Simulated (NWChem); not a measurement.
Correlation energy of imidazole (C3H4N2)

SMILES: [nH]1ccnc1
```xyz
9

C      0.8914     0.7617     0.0000
C      0.9839    -0.6129     0.0000
N     -0.3200    -1.0584     0.0000
C     -1.1249     0.0466     0.0000
N     -0.4237     1.1565     0.0000
H      1.7070     1.4842     0.0000
H      1.8322    -1.2927     0.0000
H     -0.6227    -2.0250     0.0000
H     -2.2130    -0.0265     0.0000
```
Charge 0, spin multiplicity 1.

Everything below was run with NWChem. All single points use one geometry, from B3LYP/def2-SVP, a minimum by its harmonic frequencies.

Basis set: def2-SVP. Each correlation energy counts from its own Hartree-Fock reference.

```json
[
 {"method": "CR-CCSD(T)", "correlation energy (mHa)": "-765.9", "difference from CCSD(T)": "+9.0"},
 {"method": "CCSD(T)", "correlation energy (mHa)": "-774.9", "difference from CCSD(T)": "0.0"},
 {"method": "MP2", "correlation energy (mHa)": "-719.9", "difference from CCSD(T)": "+55.0"},
 {"method": "CCSD+T(CCSD)", "correlation energy (mHa)": "-775.9", "difference from CCSD(T)": "-1.0"},
 {"method": "CCSD", "correlation energy (mHa)": "-744.4", "difference from CCSD(T)": "+30.5"},
 {"method": "SCS-MP2", "correlation energy (mHa)": "-698.5", "difference from CCSD(T)": "+76.4"},
 {"method": "CR-CCSD[T]", "correlation energy (mHa)": "-766.7", "difference from CCSD(T)": "+8.2"}
]
```

The values span 77.4 mHa, from CCSD+T(CCSD) (lowest) to SCS-MP2 (highest). 

The correlated methods keep 5 core orbitals frozen. Coupled-cluster values serve here as a point of comparison, not as the truth.
